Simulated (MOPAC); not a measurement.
# PM6-D3 run of Ge2H5OF (SMILES [F][GeH2][O][GeH3]), part 2 of 2

MOPAC 23.2.5.

### Step 3. The doublet cation: a structure relaxation at PM6-D3

File mol.mop:

```
PM6-D3 DOUBLET CYCLES=300 GNORM=0.05 DISP CHARGE=1 UHF AUX(PRECISION=6) T=10M THREADS=1
FGe2H5O charge 1

F 1.838918 1 0.785383 1 -1.119868 1
Ge 0.239916 1 1.466234 1 -0.803634 1
O -0.522741 1 0.167451 1 0.031233 1
Ge -0.518927 1 -1.466339 1 0.731471 1
H -0.427791 1 1.579007 1 -2.133210 1
H 0.449270 1 2.559055 1 0.190613 1
H -0.118675 1 -2.353900 1 -0.427869 1
H -1.960453 1 -1.590917 1 1.176777 1
H 0.498447 1 -1.370530 1 1.848697 1
```

Run with:

```
$ mopac mol.mop
```

mol.out:

```text
MOPAC v23.2.5
PM6-D3 CALCULATION RESULTS

 *  PM6-D3     - CORRECT DISPERSION USING D3 METHOD
 *  DOUBLET    - SPIN STATE DEFINED AS A DOUBLET
 *  UHF        - UNRESTRICTED HARTREE-FOCK CALCULATION
 *
 *
 *
 *                 CHARGE ON SYSTEM = +1
 *
 *
 *
 *  THREADS=1  - MULTI-THREADING NOT USED
 *  CYCLES=    - DO A MAXIMUM OF 300 STEPS
 *  GNORM      - EXIT WHEN GRADIENT NORM DROPS BELOW 0.050
 *  AUX        - OUTPUT AUXILIARY INFORMATION
 *  DISP       - PRINT DISPERSION AND HYDROGEN BOND ENERGIES
PM6-D3 DOUBLET CYCLES=300 GNORM=0.05 DISP CHARGE=1 UHF AUX(PRECISION=6) T=10M THREADS=1
 FGe2H5O charge 1

   ATOM   CHEMICAL          X               Y               Z
  NUMBER   SYMBOL      (ANGSTROMS)     (ANGSTROMS)     (ANGSTROMS)

     1       F          1.83891800  *   0.78538300  *  -1.11986800  *
     2      Ge          0.23991600  *   1.46623400  *  -0.80363400  *
     3       O         -0.52274100  *   0.16745100  *   0.03123300  *
     4      Ge         -0.51892700  *  -1.46633900  *   0.73147100  *
     5       H         -0.42779100  *   1.57900700  *  -2.13321000  *
     6       H          0.44927000  *   2.55905500  *   0.19061300  *
     7       H         -0.11867500  *  -2.35390000  *  -0.42786900  *
     8       H         -1.96045300  *  -1.59091700  *   1.17677700  *
     9       H          0.49844700  *  -1.37053000  *   1.84869700  *

          CARTESIAN COORDINATES

    NO.       ATOM           X           Y           Z

     1         F          1.8389      0.7854     -1.1199
     2        Ge          0.2399      1.4662     -0.8036
     3         O         -0.5227      0.1675      0.0312
     4        Ge         -0.5189     -1.4663      0.7315
     5         H         -0.4278      1.5790     -2.1332
     6         H          0.4493      2.5591      0.1906
     7         H         -0.1187     -2.3539     -0.4279
     8         H         -1.9605     -1.5909      1.1768
     9         H          0.4984     -1.3705      1.8487

           Empirical Formula: H5 O F Ge2  =     9 atoms

      MOLECULAR POINT GROUP   :   C1

 DOUBLET STATE CALCULATION

          UHF CALCULATION, NO. OF ALPHA ELECTRONS =   13
                           NO. OF BETA  ELECTRONS =   12

          Geometry optimization using EF

          DIAGONAL MATRIX USED AS START HESSIAN

 CYCLE:     1 TIME:   0.008 TIME LEFT: 10.00M  GRAD.:    68.146 HEAT:  115.8707
 CYCLE:     2 TIME:   0.004 TIME LEFT: 10.00M  GRAD.:    48.119 HEAT:  112.6606
 CYCLE:     3 TIME:   0.004 TIME LEFT: 10.00M  GRAD.:    39.967 HEAT:  112.2138
 CYCLE:     4 TIME:   0.004 TIME LEFT: 10.00M  GRAD.:    15.482 HEAT:  111.3467
 CYCLE:     5 TIME:   0.004 TIME LEFT: 10.00M  GRAD.:    12.618 HEAT:  111.2160
 CYCLE:     6 TIME:   0.000 TIME LEFT: 10.00M  GRAD.:     9.350 HEAT:  111.0965
 CYCLE:     7 TIME:   0.004 TIME LEFT: 10.00M  GRAD.:     7.507 HEAT:  110.7578
 CYCLE:     8 TIME:   0.004 TIME LEFT: 10.00M  GRAD.:     7.274 HEAT:  110.6428
 CYCLE:     9 TIME:   0.004 TIME LEFT: 10.00M  GRAD.:     4.384 HEAT:  110.5617
 CYCLE:    10 TIME:   0.004 TIME LEFT: 10.00M  GRAD.:     4.678 HEAT:  110.5179
 CYCLE:    11 TIME:   0.000 TIME LEFT: 10.00M  GRAD.:     6.544 HEAT:  110.4676
 CYCLE:    12 TIME:   0.004 TIME LEFT: 10.00M  GRAD.:     5.429 HEAT:  110.4201
 CYCLE:    13 TIME:   0.004 TIME LEFT: 10.00M  GRAD.:     6.687 HEAT:  110.3093
 CYCLE:    14 TIME:   0.000 TIME LEFT: 10.00M  GRAD.:     4.715 HEAT:  110.2787
 CYCLE:    15 TIME:   0.004 TIME LEFT: 10.00M  GRAD.:     7.453 HEAT:  110.2016
 CYCLE:    16 TIME:   0.004 TIME LEFT: 10.00M  GRAD.:     7.180 HEAT:  110.1349
 CYCLE:    17 TIME:   0.004 TIME LEFT: 10.00M  GRAD.:     8.739 HEAT:  109.9200
 CYCLE:    18 TIME:   0.004 TIME LEFT: 10.00M  GRAD.:     5.986 HEAT:  109.8571
 CYCLE:    19 TIME:   0.000 TIME LEFT: 10.00M  GRAD.:     3.939 HEAT:  109.8154
 CYCLE:    20 TIME:   0.004 TIME LEFT: 10.00M  GRAD.:     4.387 HEAT:  109.7990
 CYCLE:    21 TIME:   0.004 TIME LEFT: 10.00M  GRAD.:     2.492 HEAT:  109.7806
 CYCLE:    22 TIME:   0.004 TIME LEFT: 10.00M  GRAD.:     2.666 HEAT:  109.7606
 CYCLE:    23 TIME:   0.004 TIME LEFT: 10.00M  GRAD.:     3.103 HEAT:  109.7390
 CYCLE:    24 TIME:   0.000 TIME LEFT: 10.00M  GRAD.:     1.400 HEAT:  109.7337
 CYCLE:    25 TIME:   0.004 TIME LEFT: 10.00M  GRAD.:     1.096 HEAT:  109.7315
 CYCLE:    26 TIME:   0.004 TIME LEFT: 10.00M  GRAD.:     2.058 HEAT:  109.7275
 CYCLE:    27 TIME:   0.004 TIME LEFT: 10.00M  GRAD.:     1.476 HEAT:  109.7241
 CYCLE:    28 TIME:   0.000 TIME LEFT: 10.00M  GRAD.:     1.654 HEAT:  109.7200
 CYCLE:    29 TIME:   0.004 TIME LEFT: 10.00M  GRAD.:     0.790 HEAT:  109.7151
 CYCLE:    30 TIME:   0.004 TIME LEFT: 10.00M  GRAD.:     0.812 HEAT:  109.7132
 CYCLE:    31 TIME:   0.004 TIME LEFT: 10.00M  GRAD.:     0.847 HEAT:  109.7119
 CYCLE:    32 TIME:   0.004 TIME LEFT: 10.00M  GRAD.:     2.206 HEAT:  109.7069
 CYCLE:    33 TIME:   0.000 TIME LEFT: 10.00M  GRAD.:     1.488 HEAT:  109.7016
 CYCLE:    34 TIME:   0.004 TIME LEFT: 10.00M  GRAD.:     0.929 HEAT:  109.6967
 CYCLE:    35 TIME:   0.004 TIME LEFT: 10.00M  GRAD.:     1.118 HEAT:  109.6928
 CYCLE:    36 TIME:   0.008 TIME LEFT: 10.00M  GRAD.:     2.374 HEAT:  109.6803
 CYCLE:    37 TIME:   0.004 TIME LEFT: 10.00M  GRAD.:     1.899 HEAT:  109.6731
 CYCLE:    38 TIME:   0.004 TIME LEFT: 10.00M  GRAD.:     2.172 HEAT:  109.6564
 CYCLE:    39 TIME:   0.004 TIME LEFT: 10.00M  GRAD.:     1.738 HEAT:  109.6426
 CYCLE:    40 TIME:   0.008 TIME LEFT: 10.00M  GRAD.:     2.883 HEAT:  109.6357
 CYCLE:    41 TIME:   0.000 TIME LEFT: 10.00M  GRAD.:     2.213 HEAT:  109.6194
 CYCLE:    42 TIME:   0.008 TIME LEFT: 10.00M  GRAD.:     2.021 HEAT:  109.5942
 CYCLE:    43 TIME:   0.004 TIME LEFT: 10.00M  GRAD.:     2.684 HEAT:  109.5619
 CYCLE:    44 TIME:   0.004 TIME LEFT: 10.00M  GRAD.:     4.252 HEAT:  109.5075
 CYCLE:    45 TIME:   0.004 TIME LEFT: 10.00M  GRAD.:     6.062 HEAT:  109.4645
 CYCLE:    46 TIME:   0.004 TIME LEFT: 10.00M  GRAD.:     8.387 HEAT:  109.4086
 CYCLE:    47 TIME:   0.000 TIME LEFT: 10.00M  GRAD.:     8.545 HEAT:  109.3802
 CYCLE:    48 TIME:   0.004 TIME LEFT: 10.00M  GRAD.:    10.042 HEAT:  109.2207
 CYCLE:    49 TIME:   0.004 TIME LEFT: 10.00M  GRAD.:    24.175 HEAT:  108.6968
 CYCLE:    50 TIME:   0.004 TIME LEFT: 10.00M  GRAD.:    59.045 HEAT:  108.5978
 CYCLE:    51 TIME:   0.004 TIME LEFT: 10.00M  GRAD.:    34.612 HEAT:  107.7411
 CYCLE:    52 TIME:   0.004 TIME LEFT: 10.00M  GRAD.:    17.243 HEAT:  106.5652
 CYCLE:    53 TIME:   0.000 TIME LEFT: 10.00M  GRAD.:    19.234 HEAT:  105.6549
 CYCLE:    54 TIME:   0.004 TIME LEFT: 10.00M  GRAD.:     8.050 HEAT:  105.3367
 CYCLE:    55 TIME:   0.004 TIME LEFT: 10.00M  GRAD.:     5.979 HEAT:  105.2521
 CYCLE:    56 TIME:   0.004 TIME LEFT: 10.00M  GRAD.:     3.951 HEAT:  105.2200
 CYCLE:    57 TIME:   0.000 TIME LEFT: 10.00M  GRAD.:     3.303 HEAT:  105.1989
 CYCLE:    58 TIME:   0.004 TIME LEFT: 10.00M  GRAD.:     3.533 HEAT:  105.1775
 CYCLE:    59 TIME:   0.004 TIME LEFT: 10.00M  GRAD.:     2.565 HEAT:  105.1543
 CYCLE:    60 TIME:   0.000 TIME LEFT: 10.00M  GRAD.:     1.819 HEAT:  105.1406
 CYCLE:    61 TIME:   0.004 TIME LEFT: 10.00M  GRAD.:     1.489 HEAT:  105.1345
 CYCLE:    62 TIME:   0.004 TIME LEFT: 10.00M  GRAD.:     1.418 HEAT:  105.1319
 CYCLE:    63 TIME:   0.000 TIME LEFT: 10.00M  GRAD.:     1.087 HEAT:  105.1293
 CYCLE:    64 TIME:   0.004 TIME LEFT: 10.00M  GRAD.:     0.755 HEAT:  105.1280
 CYCLE:    65 TIME:   0.004 TIME LEFT: 10.00M  GRAD.:     0.827 HEAT:  105.1260
 CYCLE:    66 TIME:   0.000 TIME LEFT: 10.00M  GRAD.:     0.828 HEAT:  105.1251
 CYCLE:    67 TIME:   0.004 TIME LEFT: 10.00M  GRAD.:     0.662 HEAT:  105.1242
 CYCLE:    68 TIME:   0.004 TIME LEFT: 10.00M  GRAD.:     0.538 HEAT:  105.1238
 CYCLE:    69 TIME:   0.004 TIME LEFT: 10.00M  GRAD.:     0.845 HEAT:  105.1231
 CYCLE:    70 TIME:   0.000 TIME LEFT: 10.00M  GRAD.:     0.367 HEAT:  105.1225
 CYCLE:    71 TIME:   0.004 TIME LEFT: 10.00M  GRAD.:     0.194 HEAT:  105.1223
 CYCLE:    72 TIME:   0.004 TIME LEFT: 10.00M  GRAD.:     0.274 HEAT:  105.1223
 CYCLE:    73 TIME:   0.000 TIME LEFT: 10.00M  GRAD.:     0.195 HEAT:  105.1222
 CYCLE:    74 TIME:   0.008 TIME LEFT: 10.00M  GRAD.:     0.229 HEAT:  105.1221
 CYCLE:    75 TIME:   0.000 TIME LEFT: 10.00M  GRAD.:     0.242 HEAT:  105.1220
 CYCLE:    76 TIME:   0.004 TIME LEFT: 10.00M  GRAD.:     0.719 HEAT:  105.1253
 CYCLE:    77 TIME:   0.004 TIME LEFT: 10.00M  GRAD.:     0.207 HEAT:  105.1219
 CYCLE:    78 TIME:   0.004 TIME LEFT: 10.00M  GRAD.:     0.221 HEAT:  105.1220
 CYCLE:    79 TIME:   0.000 TIME LEFT: 10.00M  GRAD.:     0.209 HEAT:  105.1219
 CYCLE:    80 TIME:   0.004 TIME LEFT: 10.00M  GRAD.:     0.721 HEAT:  105.1218
 CYCLE:    81 TIME:   0.004 TIME LEFT: 10.00M  GRAD.:     0.213 HEAT:  105.1211
 CYCLE:    82 TIME:   0.004 TIME LEFT: 10.00M  GRAD.:     0.130 HEAT:  105.1211
 CYCLE:    83 TIME:   0.000 TIME LEFT: 10.00M  GRAD.:     0.136 HEAT:  105.1211
 CYCLE:    84 TIME:   0.004 TIME LEFT: 10.00M  GRAD.:     0.080 HEAT:  105.1210
 CYCLE:    85 TIME:   0.004 TIME LEFT: 10.00M  GRAD.:     0.099 HEAT:  105.1210
 CYCLE:    86 TIME:   0.000 TIME LEFT: 10.00M  GRAD.:     0.078 HEAT:  105.1210
 CYCLE:    87 TIME:   0.004 TIME LEFT: 10.00M  GRAD.:     0.056 HEAT:  105.1210
 CYCLE:    88 TIME:   0.004 TIME LEFT: 10.00M  GRAD.:     0.033 HEAT:  105.1210

     GRADIENT =  0.03278 IS LESS THAN CUTOFF =  0.05000

 -------------------------------------------------------------------------------
 PM6-D3 DOUBLET CYCLES=300 GNORM=0.05 DISP CHARGE=1 UHF AUX(PRECISION=6) T=10M THREADS=1
 FGe2H5O charge 1

     GEOMETRY OPTIMISED USING EIGENVECTOR FOLLOWING (EF).
     SCF FIELD WAS ACHIEVED

                              PM6-D3 CALCULATION

          FINAL HEAT OF FORMATION =        105.12103 KCAL/MOL =     439.82641 KJ/MOL

          TOTAL ENERGY            =     -22661.52954 KCAL/MOL = ELECTRONIC ENERGY + CORE-CORE REPULSION
          ENERGY OF ATOMS         =      22768.26964 KCAL/MOL
                              SUM =        106.74010 KCAL/MOL
          DISPERSION ENERGY       =         -1.60936 KCAL/MOL
          H-BOND ENERGY           =         -0.00970 KCAL/MOL
                              SUM =        105.12103 KCAL/MOL = FINAL HEAT OF FORMATION

          TOTAL ENERGY            =       -982.69693 EV
          ELECTRONIC ENERGY       =      -2427.62558 EV
          CORE-CORE REPULSION     =       1444.92865 EV
          COSMO AREA              =        135.72 SQUARE ANGSTROMS
          COSMO VOLUME            =        131.13 CUBIC ANGSTROMS

          GRADIENT NORM           =          0.03278          =       0.01093 PER ATOM
          IONIZATION POTENTIAL    =         14.800390 EV
          ALPHA SOMO LUMO (EV)    =        -14.800 -5.416
          BETA  SOMO LUMO (EV)    =        -15.701 -6.579
          NO. OF ALPHA ELECTRONS  =         13
          NO. OF BETA  ELECTRONS  =         12
          MOLECULAR WEIGHT        =        185.2173         POINT GROUP:  C1

          MOLECULAR DIMENSIONS (Angstroms)

            Atom       Atom       Distance
            H     8    H     6     5.25286
            H     5    H     9     3.68457
            H     8    H     7     2.45760

          SCF CALCULATIONS        =         91

          WALL-CLOCK TIME         =      0.301 SECONDS
          COMPUTATION TIME        =      0.296 SECONDS

   ATOM   CHEMICAL          X               Y               Z
  NUMBER   SYMBOL      (ANGSTROMS)     (ANGSTROMS)     (ANGSTROMS)

     1       F          1.52327242  *   0.37998483  *  -1.13870799  *
     2      Ge          0.28737101  *   1.55808560  *  -0.76968934  *
     3       O         -0.52111931  *   0.22157268  *   0.19118957  *
     4      Ge         -0.47715223  *  -1.49973114  *   0.60562389  *
     5       H         -0.61038956  *   1.71143057  *  -1.94658339  *
     6       H          0.81741937  *   2.52692443  *   0.22493545  *
     7       H          0.66148385  *  -2.23079225  *  -0.02372495  *
     8       H         -1.85402726  *  -1.93027809  *   0.99257837  *
     9       H          0.03300686  *  -0.20624310  *   1.63222839  *

                             CARTESIAN COORDINATES

   1    F        1.523272420     0.379984834    -1.138707986
   2   Ge        0.287371014     1.558085603    -0.769689345
   3    O       -0.521119312     0.221572684     0.191189569
   4   Ge       -0.477152234    -1.499731140     0.605623891
   5    H       -0.610389558     1.711430573    -1.946583394
   6    H        0.817419374     2.526924427     0.224935446
   7    H        0.661483848    -2.230792252    -0.023724947
   8    H       -1.854027259    -1.930278089     0.992578375
   9    H        0.033006858    -0.206243099     1.632228391

           Empirical Formula: H5 O F Ge2  =     9 atoms

      MOLECULAR POINT GROUP   :   C1

          ALPHA EIGENVALUES
 -42.03378 -33.27002 -25.66852 -22.82569 -20.73044 -19.46431 -19.03848 -18.64096
 -18.01772 -17.19656 -16.25510 -16.04169 -14.80039  -5.41577  -3.82232  -3.30493
  -2.88363  -2.25664  -1.60900  -1.55059  -0.81250

           BETA EIGENVALUES
 -42.04231 -31.17926 -25.12825 -22.57840 -19.34027 -19.11501 -18.52858 -18.11930
 -17.82042 -17.11610 -15.80419 -15.70060  -6.57920  -4.71453  -3.34644  -2.77055
  -2.35185  -2.02661  -1.50569  -1.43074  -0.73838

              NET ATOMIC CHARGES AND DIPOLE CONTRIBUTIONS

  ATOM NO.   TYPE          CHARGE      No. of ELECS.   s-Pop       p-Pop
    1          F          -0.496552        7.4966     1.96360     5.53296
    2         Ge           0.995496        3.0045     1.18879     1.81572
    3          O          -0.691894        6.6919     1.75454     4.93735
    4         Ge           0.824638        3.1754     1.21983     1.95553
    5          H           0.039333        0.9607     0.96067
    6          H           0.032447        0.9676     0.96755
    7          H           0.066600        0.9334     0.93340
    8          H           0.061084        0.9389     0.93892
    9          H           0.168848        0.8312     0.83115
 DIPOLE           X         Y         Z       TOTAL
 POINT-CHG.    -2.863    -1.249     2.841     4.222
 HYBRID         0.251    -0.032     0.072     0.263
 SUM           -2.612    -1.281     2.913     4.117

          ATOMIC ORBITAL ELECTRON POPULATIONS

     Atom    s        px        py        pz
    1  F   1.96360   1.78904   1.77855   1.96537
    2 Ge   1.18879   0.53290   0.57886   0.70396
    3  O   1.75454   1.81421   1.53357   1.58958
    4 Ge   1.21983   0.85534   0.61174   0.48845
    5  H   0.96067
    6  H   0.96755
    7  H   0.93340
    8  H   0.93892
    9  H   0.83115

                    (SZ)    =    0.500000
                    (S**2)  =    0.760321

          ATOMIC ORBITAL SPIN POPULATIONS

    Atom   Total    s     px     py     pz
         Atomic
    1  F -0.0036 -0.000 -0.003 -0.000 -0.000
    2 Ge -0.0194 -0.006 -0.007 -0.006  0.000
    3  O  0.4893  0.049  0.108  0.043  0.290
    4 Ge  0.1049 -0.005  0.016  0.014  0.079
    5  H  0.0274  0.027
    6  H -0.0027 -0.003
    7  H  0.0100  0.010
    8  H  0.0261  0.026
    9  H  0.3681  0.368

 *                    *
 * JOB ENDED NORMALLY *
 *                    *

 TOTAL JOB TIME:             0.30 SECONDS

 == MOPAC DONE ==
```

Run time: 0.32 s. Hardware: 1 thread of Arm Neoverse N1, shared host.

Steps, from the record of the run:

| step | energy from the first frame kept (eV) | largest force (eV/Å) |
| --- | --- | --- |
| 0 | 0.0000 | 2.3107 |
| 4 | -0.2018 | 0.3037 |
| 8 | -0.2302 | 0.1244 |
| 12 | -0.2412 | 0.1722 |
| 16 | -0.2580 | 0.2632 |
| 20 | -0.2641 | 0.0729 |
| 24 | -0.2662 | 0.0219 |
| 28 | -0.2669 | 0.0193 |
| 32 | -0.2675 | 0.0404 |
| 36 | -0.2688 | 0.0345 |
| 40 | -0.2711 | 0.0495 |
| 44 | -0.2778 | 0.1378 |
| 48 | -0.3111 | 0.5875 |
| 52 | -0.4430 | 0.5798 |
| 56 | -0.4628 | 0.0697 |
| 60 | -0.4656 | 0.0396 |
| 64 | -0.4659 | 0.0189 |
| 68 | -0.4661 | 0.0230 |
| 72 | -0.4661 | 0.0046 |
| 76 | -0.4661 | 0.0042 |
| 80 | -0.4661 | 0.0046 |
| 84 | -0.4661 | 0.0024 |
| 87 | -0.4661 | 0.0008 |

After the run. Bond lengths: F1–Ge2 1.747 Å, Ge2–O3 1.834 Å, O3–Ge4 1.771 Å, Ge2–H5 1.488 Å, Ge2–H6 1.486 Å, Ge4–H7 1.492 Å, Ge4–H8 1.494 Å, Ge4–H9 1.728 Å. Some angles: F1–Ge2–O3 86.0°, Ge2–O3–Ge4 145.1°, F1–Ge2–H5 109.2°, F1–Ge2–H6 109.2°, O3–Ge2–H5 102.9°, O3–Ge2–H6 106.4°, O3–Ge4–H7 113.4°, O3–Ge4–H8 108.5°, O3–Ge4–H9 54.5°, H5–Ge2–H6 132.6°.

### Step 4. Summary of results

This closing draws on all 2 parts.

Level: PM6-D3.

```
                                                               quantity            value
                                 run 1, PM6-D3: total energy at the end     -36.45000 Eh
                                           run 1, PM6-D3: dipole moment           2.41 D
                                             run 1, PM6-D3: HOMO energy        -10.06 eV
                                             run 1, PM6-D3: LUMO energy          0.79 eV
                                           run 1, PM6-D3: HOMO–LUMO gap         10.85 eV
                                       run 1, PM6-D3: dispersion energy     -6.88 kJ/mol
                                       run 1, PM6-D3: heat of formation  -106.1 kcal/mol
                                doublet cation: total energy at the end     -36.11345 Eh
                             doublet cation: HOMO energy (over α and β)        -14.80 eV
                             doublet cation: LUMO energy (over α and β)         -6.58 eV
                                      doublet cation: dispersion energy     -6.73 kJ/mol
                                      doublet cation: heat of formation   105.1 kcal/mol
                                                   doublet cation: ⟨S²⟩            0.760
adiabatic ionisation energy (to the doublet cation, no zero-point term)         9.160 eV
```

The adiabatic ionisation energy (to the doublet cation, no zero-point term) is 9.16 eV (884 kJ/mol). The optimisation (run 1, PM6-D3) took 86 steps and changed the energy by -0.267 eV. The optimisation (doublet cation) took 87 steps and changed the energy by -0.466 eV.
